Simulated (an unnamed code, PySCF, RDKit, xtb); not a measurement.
# Which structure has the formula AlSiNH5ClF+?

Only the formula AlSiNH5ClF+ is given (charge +1). Aim: find the structure of lowest free energy at 298.15 K, then its properties.

The funnel: GFN2-xTB relaxations, single points with a density functional, relaxations at r2SCAN-D4/def2-SVP, harmonic vibrations, and a last energy at a higher level. All values are calculated.

7 further runs of the same task are left out: 7 set aside as unsound or not needed.

## 1. Possible bonding patterns

A program enumerates the bonding patterns with one Lewis structure each (two rings at most, one unusual centre or charged pair), with their diastereomers. O–O, O–halogen and N–halogen bonds and N–N–N chains are not drawn. That gives 22 candidates.

c084 [NH3+][Si@H](F)[AlH][Cl]; c097 [NH3+][SiH+][Al@H-]([F])[Cl]; c113 F[Si@H](Cl)[NH2+][AlH2]; c134 [NH3+][Al@-]([F])([SiH2+])[Cl]; c282 [NH3+][Al@H-]([F])[SiH+]Cl; c370 [NH3+][Al]([Cl])[SiH2]F; c403 F[SiH2][NH2+][AlH][Cl]; c501 [NH3+][Si+](F)[AlH2-][Cl]; c530 [NH3+][Si@H](Cl)[AlH][F]; c532 [F][AlH][NH2+][SiH2]Cl; c618 [NH3+][SiH2][Al]([F])[Cl]; c620 [NH3+][AlH2-][Si+](F)Cl; c652 F[Si+](Cl)[NH2+][AlH3-]; c660 F[SiH+][NH2+][AlH2-][Cl]; c661 [NH3+][Si+](Cl)[AlH2-][F]; c738 [NH3+][Si@](F)([AlH2])Cl; c740 [F][AlH2-][NH2+][SiH+]Cl; c753 [NH3+][Al]([F])[SiH2]Cl; c760 [NH3+][Al@H-]([Cl])[SiH+]F; c814 [NH3+][AlH][Si@H](F)Cl; c894 [F][Al]([Cl])[NH2+][SiH3]; c905 [F][Al@H-]([Cl])[NH2+][SiH2+].

Candidates are built by distance geometry, with a force field where one applies, in up to four conformers (letters a to d). 3 starts with atoms placed at random are added, to find patterns that the rules miss.

## 2. First filter: tight binding

All 58 starts are relaxed the same way. One of them, c097b (enumerated, embedded by distance geometry and UFF), in full:

Contents of start.xyz:

```xyz
10
c097b
Al    -3.372080    -0.775210     0.770507
Cl    -1.766224    -1.450305     2.145720
F     -4.899788    -0.640093     1.649771
N     -1.314494     1.447290    -1.106381
Si    -2.761944     1.274111    -0.238902
H     -0.807206     0.508308    -1.189528
H     -0.693569     2.132780    -0.708693
H     -1.508589     1.760988    -2.128008
H     -3.625207     2.449040    -0.030376
H     -3.530724    -1.867446    -0.413999
```

Launch:

```sh
$ xtb start.xyz --gfn 2 --opt --chrg 1
```

The program printed (excerpt; [...] marks lines left out):

```text
* xtb version 6.7.1
[...]
          :  # basis functions                  43          :
[...]
          :  # electrons                        30          :
[...]
          :  Hamiltonian                  GFN2-xTB          :
[...]
          :  net charge                          1          :
          :  unpaired electrons                  0          :
[...]
   *** convergence criteria satisfied after 26 iterations ***
[...]
   *** GEOMETRY OPTIMIZATION CONVERGED AFTER 37 ITERATIONS ***
[...]
   *** convergence criteria satisfied after 3 iterations ***
[...]
         ::                     SUMMARY                     ::
         :::::::::::::::::::::::::::::::::::::::::::::::::::::
         :: total energy             -17.286669126833 Eh    ::
         :: gradient norm              0.000939249095 Eh/a0 ::
         :: HOMO-LUMO gap              3.402153909374 eV    ::
         ::.................................................::
         :: SCC energy               -17.380740811259 Eh    ::
         :: -> isotropic ES            0.157435924533 Eh    ::
         :: -> anisotropic ES         -0.017380633989 Eh    ::
         :: -> anisotropic XC         -0.013830933671 Eh    ::
         :: -> dispersion             -0.005888690152 Eh    ::
         :: repulsion energy           0.094071684427 Eh    ::
         :: add. restraining           0.000000000000 Eh    ::
         :: total charge               1.000000000000 e     ::
         :::::::::::::::::::::::::::::::::::::::::::::::::::::
[...]
        15        2.0000           -0.5702578             -15.5175 (HOMO)
        16                         -0.4452310             -12.1154 (LUMO)
[...]
          | TOTAL ENERGY              -17.286669126833 Eh   |
          | GRADIENT NORM               0.000939249095 Eh/α |
          | HOMO-LUMO GAP               3.402153909374 eV   |
           -------------------------------------------------
[...]
```

## 3. The minima found

58 of the 58 relaxations converged; 16 ended on a minimum already found. 42 distinct structures remain, the lowest 22 here:

```
label  start                  SMILES after     spin  energy (kcal/mol)           note
c532c  drawn   [F][AlH]1[NH2][SiH2][Cl]1 ‡  singlet                0.0  bonds changed
c894c  drawn     [F][Al]([Cl])[NH2+][SiH3]  singlet                1.8               
c894d  drawn     [F][Al]([Cl])[NH2+][SiH3]  singlet                2.9               
c905d  drawn    [F][AlH][Cl].[NH2][SiH2] ‡  singlet                3.0     fell apart
c905c  drawn     [NH2][SiH2][Cl][AlH][F] ‡  singlet                3.6  bonds changed
c403b  drawn   [Cl][AlH]1[NH2][SiH2][F]1 ‡  singlet                4.3  bonds changed
c403a  drawn        F[SiH2][NH2+][AlH][Cl]  singlet                9.1               
c660c  drawn        F[SiH2][NH2+][AlH][Cl]  singlet                9.9  bonds changed
c660a  drawn        F[SiH2][NH2+][AlH][Cl]  singlet                9.9  bonds changed
c134a  drawn  [NH3][Al]([F])([SiH2])[Cl] ‡  singlet               11.6               
c532b  drawn        [F][AlH][NH2+][SiH2]Cl  singlet               14.8               
c740a  drawn        [F][AlH][NH2+][SiH2]Cl  singlet               15.0  bonds changed
c618a  drawn     [NH3+][SiH2][Al]([F])[Cl]  singlet               16.4               
c618b  drawn     [NH3+][SiH2][Al]([F])[Cl]  singlet               16.4               
c814c  drawn  [NH3][AlH]1([F])[SiH][Cl]1 ‡  singlet               17.6  bonds changed
c282a  drawn    [NH3][AlH]([F])[SiH][Cl] ‡  singlet               20.6               
c282b  drawn    [NH3][AlH]([F])[SiH][Cl] ‡  singlet               20.7               
c760a  drawn    [NH3][AlH]([Cl])[SiH][F] ‡  singlet               22.1               
c814a  drawn    [NH3][AlH]([Cl])[SiH][F] ‡  singlet               22.2  bonds changed
c097b  drawn    [NH3][SiH]1[Cl][AlH]1[F] ‡  singlet               24.8  bonds changed
c097c  drawn    [NH3][SiH][AlH]([F])[Cl] ‡  singlet               26.0               
c113a  drawn   [F][SiH]1[NH2][AlH2][Cl]1 ‡  singlet               26.4  bonds changed
```

‡ marks the bonded skeleton alone, with all bonds drawn single: no Lewis structure was assigned that passes a check against the bond lengths.

## 4. Screening with a density functional

A choice of the minima (the low ones first, few conformers of a pattern, up to a cap) and the lowest that fell apart get a single point at r2SCAN-D4/def2-SVP on the tight-binding geometry, and one at HF/STO-3G for comparison. The lowest singlets are also tried as triplets at the same geometry (label ending in t). Within 25 kcal/mol but not screened, among others: c660a, c814a, c097b. The first, c532c:

Contents of input.yaml:

```yaml
crystal:
  periodic: [false, false, false]
  atoms:
    - symbol: Al
      position_ang: [-3.156827, 0.310848, 1.324452]
    - symbol: Cl
      position_ang: [-2.788521, 2.315670, 0.363047]
    - symbol: F
      position_ang: [-4.705113, -0.103530, 1.024974]
    - symbol: "N"
      position_ang: [-2.206436, -0.355129, -0.430347]
    - symbol: Si
      position_ang: [-1.841448, 1.248073, -1.180833]
    - symbol: H
      position_ang: [-2.268451, 0.161830, 2.512903]
    - symbol: H
      position_ang: [-1.397665, -0.963908, -0.294773]
    - symbol: H
      position_ang: [-2.870227, -0.921931, -0.967646]
    - symbol: H
      position_ang: [-0.411009, 1.486446, -1.097902]
    - symbol: H
      position_ang: [-2.603910, 1.414159, -2.406580]
basis:
  gaussian:
    orbitals: def2-SVP
total_charge: 1
hamiltonian:
  xc: r2scan
  dispersion: d4
scf:
  lower_state_search: "off"
output:
  orbitals: {seedname: orbitals}
```

Launch:

```sh
$ dft run input.yaml --threads 2 --pin off --max-ram 4350MiB --events-out events.jsonl --progress --plain --runs-dir runs
```

The program printed (excerpt; [...] marks lines left out):

```text
Warning: RAYON_NUM_THREADS=2 ignored (pool sized by the plan → 2); use --threads N
Functional definition: r2SCAN
  name "r2SCAN"
[...]
1194 factors; their error is unknown
[...]
mean field -31267.27475845 eV, -1149.0511536529 hartree, gradient 5.0e-6 eV, S^2 0.000000; 0 other end points of the search recorded, 0 dependent functions left out
reference -31267.27477121 eV, -1149.0511541218 hartree; 32, 32 occupied and 75, 75 virtual orbitals, 1194 factors
Total energy: -31267.33085606 eV, -1149.0532152022 hartree
Checks for a lower state left out: stability, starts, cluster_reference, orbital_swaps, neighbouring_geometries, increment
```

Wall time 1.4 s (2 threads of Intel Xeon 6975P-C (Granite Rapids), shared host).

Relative energies in kcal/mol, each column from its lowest structure that stays in one piece:

```csv
label,SMILES,spin,GFN2-xTB,HF/STO-3G,r2SCAN-D4/def2-SVP
c894c,[F][Al]([Cl])[NH2+][SiH3],singlet,1.8,5.7,0.0
c894d,[F][Al]([Cl])[NH2+][SiH3],singlet,2.9,6.1,1.8
c403b,[Cl][AlH]1[NH2][SiH2][F]1 ‡,singlet,4.3,0.0,3.2
c532c,[F][AlH]1[NH2][SiH2][Cl]1 ‡,singlet,0.0,15.6,8.6
c618b,[NH3+][SiH2][Al]([F])[Cl],singlet,16.4,27.8,11.7
c618a,[NH3+][SiH2][Al]([F])[Cl],singlet,16.4,28.2,11.9
c660c,F[SiH2][NH2+][AlH][Cl],singlet,9.9,23.0,14.6
c403a,F[SiH2][NH2+][AlH][Cl],singlet,9.1,23.0,14.6
c532b,[F][AlH][NH2+][SiH2]Cl,singlet,14.8,30.6,16.6
c740a,[F][AlH][NH2+][SiH2]Cl,singlet,15.0,30.4,17.8
c905d,[F][AlH][Cl].[NH2][SiH2] ‡,singlet,3.0,57.9,24.8
c134a,[NH3][Al]([F])([SiH2])[Cl] ‡,singlet,11.6,46.6,28.4
c905c,[NH2][SiH2][Cl][AlH][F] ‡,singlet,3.6,49.2,36.7
c282a,[NH3][AlH]([F])[SiH][Cl] ‡,singlet,20.6,63.8,38.8
c282b,[NH3][AlH]([F])[SiH][Cl] ‡,singlet,20.7,66.5,39.8
c760a,[NH3][AlH]([Cl])[SiH][F] ‡,singlet,22.1,56.2,43.3
c814c,[NH3][AlH]1([F])[SiH][Cl]1 ‡,singlet,17.6,85.4,55.2
c403bt,[Cl][AlH]1[NH2][SiH2][F]1 ‡,triplet,–,–,153.1
c894ct,[F][Al]([Cl])[NH2+][SiH3],triplet,–,–,154.9
```

‡ marks the bonded skeleton alone, with all bonds drawn single: no Lewis structure was assigned that passes a check against the bond lengths.

Measured from c894c, GFN2-xTB misplaces c814c by 39 kcal/mol against r2SCAN-D4/def2-SVP, so minima dropped on its energies alone could hide the lowest isomer.

## 5. Patterns that tight binding lost

Some ordinary bonding patterns rearranged or fell apart under GFN2-xTB. Their starts are relaxed at r2SCAN-D4/def2-SVP instead (label ending in r). The first, c738ar:

Contents of input.yaml:

```yaml
crystal:
  periodic: [false, false, false]
  atoms:
    - {symbol: Al, position_ang: [-2.161454, 2.053977, -1.320257]}
    - {symbol: Cl, position_ang: [-3.715938, 1.428083, 1.895921]}
    - {symbol: F, position_ang: [-4.473212, -0.257829, -0.642627]}
    - {symbol: N, position_ang: [-1.935256, -0.824162, 0.511546]}
    - {symbol: Si, position_ang: [-3.135177, 0.449399, 0.135666]}
    - {symbol: H, position_ang: [-2.348972, -1.528805, 1.160595]}
    - {symbol: H, position_ang: [-1.634203, -1.302103, -0.374378]}
    - {symbol: H, position_ang: [-1.099792, -0.366829, 0.975087]}
    - {symbol: H, position_ang: [-1.623093, 1.611499, -2.729328]}
    - {symbol: H, position_ang: [-2.072888, 3.575076, -0.886645]}
basis:
  gaussian: {orbitals: def2-SVP}
total_charge: 1
magnetization: {spin_polarized: false, initial_magnetization: 0}
hamiltonian: {xc: {name: r2SCAN}, dispersion: d4}
scf: {lower_state_search: "off"}
relax: {f_tol: 0.01}
output: {orbitals: {seedname: orbitals}}
```

Launch:

```sh
$ dft run input.yaml --threads 2 --pin off --max-ram 4350MiB --events-out events.jsonl --progress --plain --runs-dir runs
```

The program printed (excerpt; [...] marks lines left out):

```text
Warning: RAYON_NUM_THREADS=2 ignored (pool sized by the plan → 2); use --threads N
[...]
Functional definition: r2SCAN
  name "r2SCAN"
[...]
1194 factors; their error is unknown
[...]
mean field -31265.05936470 eV, -1148.9697394344 hartree, gradient 3.2e-6 eV, S^2 0.000000; 0 other end points of the search recorded, 0 dependent functions left out
[...]
reference -31265.05937657 eV, -1148.9697398706 hartree; 32, 32 occupied and 75, 75 virtual orbitals, 1194 factors
[...]
Atom 6 at    -1.921567    -1.489330    -0.432209 Å, force    -0.001712     0.003806     0.004346 eV/Å
Atom 7 at    -1.116235    -0.798038     0.840350 Å, force    -0.004111    -0.000826    -0.002044 eV/Å
Atom 8 at    -0.744952     1.846835    -2.096230 Å, force     0.004447    -0.001539    -0.002595 eV/Å
Atom 9 at    -3.016084     3.585979    -1.667088 Å, force    -0.001166     0.002023     0.000187 eV/Å
Dipole moment:     0.977296    -0.777929    -0.395062 e Å
Checks for a lower state left out: stability, starts, cluster_reference, orbital_swaps, neighbouring_geometries, increment
```

Run time: 32 s. Hardware: 2 threads of Intel Xeon 6975P-C (Granite Rapids), shared host.

Energies at r2SCAN-D4/def2-SVP after that relaxation, from the lowest structure of the screen (which was not relaxed at this level):

```
 label                      SMILES     spin  energy (kcal/mol)
c738ar    [NH3+][Si@](F)([AlH2])Cl  singlet               39.3
c814ar  [NH3][AlH]1[Cl][SiH]1[F] ‡  singlet               25.5
```

‡ marks the bonded skeleton alone, with all bonds drawn single: no Lewis structure was assigned that passes a check against the bond lengths.

## 6. Refinement at r2SCAN-D4/def2-SVP

6 candidates are relaxed at r2SCAN-D4/def2-SVP (chosen among the lowest in one piece). The first, c894c:

Contents of input.yaml:

```yaml
crystal:
  periodic: [false, false, false]
  atoms:
    - {symbol: Al, position_ang: [-3.000635, -1.262035, 0.391908]}
    - {symbol: Cl, position_ang: [-3.233300, -2.717516, 1.727011]}
    - {symbol: F, position_ang: [-3.958180, -0.580400, -0.741142]}
    - {symbol: "N", position_ang: [-1.339562, -0.270724, 0.194374]}
    - {symbol: Si, position_ang: [-1.335358, 1.110633, -1.138852]}
    - {symbol: H, position_ang: [-1.069817, 0.150014, 1.087529]}
    - {symbol: H, position_ang: [-0.568282, -0.910936, -0.011843]}
    - {symbol: H, position_ang: [-1.597765, 0.347716, -2.355526]}
    - {symbol: H, position_ang: [-2.388528, 1.994514, -0.649154]}
    - {symbol: H, position_ang: [0.034328, 1.596808, -0.972561]}
basis:
  gaussian: {orbitals: def2-SVP}
total_charge: 1
hamiltonian: {xc: r2scan, dispersion: d4}
scf: {lower_state_search: "off"}
relax: {f_tol: 0.003}
```

Launch:

```sh
$ dft run input.yaml --threads 2 --pin off --max-ram 4350MiB --events-out events.jsonl --progress --plain --runs-dir runs
```

The program printed (excerpt; [...] marks lines left out):

```text
Warning: RAYON_NUM_THREADS=2 ignored (pool sized by the plan → 2); use --threads N
[...]
Functional definition: r2SCAN
  name "r2SCAN"
[...]
1194 factors; their error is unknown
[...]
mean field -31267.65359666 eV, -1149.0650757006 hartree, gradient 4.2e-6 eV, S^2 0.000000; 0 other end points of the search recorded, 0 dependent functions left out
[...]
reference -31267.65360882 eV, -1149.0650761472 hartree; 32, 32 occupied and 75, 75 virtual orbitals, 1194 factors
[...]
Atom 6 at    -0.576648    -0.950429     0.015494 Å, force    -0.000102     0.000071    -0.000110 eV/Å
Atom 7 at    -1.596853     0.356324    -2.362173 Å, force     0.000062     0.000027     0.000014 eV/Å
Atom 8 at    -2.390707     1.999634    -0.658359 Å, force    -0.000009     0.000014     0.000056 eV/Å
Atom 9 at     0.046169     1.646643    -1.011374 Å, force     0.000078     0.000057     0.000057 eV/Å
Dipole moment:     0.980556     0.483364    -0.022271 e Å
Checks for a lower state left out: stability, starts, cluster_reference, orbital_swaps, neighbouring_geometries, increment
```

Run time: 13 s. Hardware: 2 threads of Intel Xeon 6975P-C (Granite Rapids), shared host.

Energy change by step (eV): 0.0000, -0.0683, -0.0747, -0.0757, -0.0758, -0.0759, -0.0759, -0.0759.

After the run. Bond lengths: Al1–Cl2 2.037 Å, Al1–F3 1.641 Å, Al1–N4 1.925 Å, N4–Si5 1.899 Å, N4–H6 1.032 Å, N4–H7 1.032 Å, Si5–H8 1.478 Å, Si5–H9 1.478 Å, Si5–H10 1.480 Å. Some angles: Cl2–Al1–F3 135.8°, Cl2–Al1–N4 118.2°, F3–Al1–N4 105.9°, Al1–N4–Si5 114.7°, Al1–N4–H6 110.2°, Al1–N4–H7 110.2°, Si5–N4–H6 109.1°, Si5–N4–H7 109.1°, N4–Si5–H8 103.2°, N4–Si5–H9 103.2°.

(Part 1 of 3 ends here.)
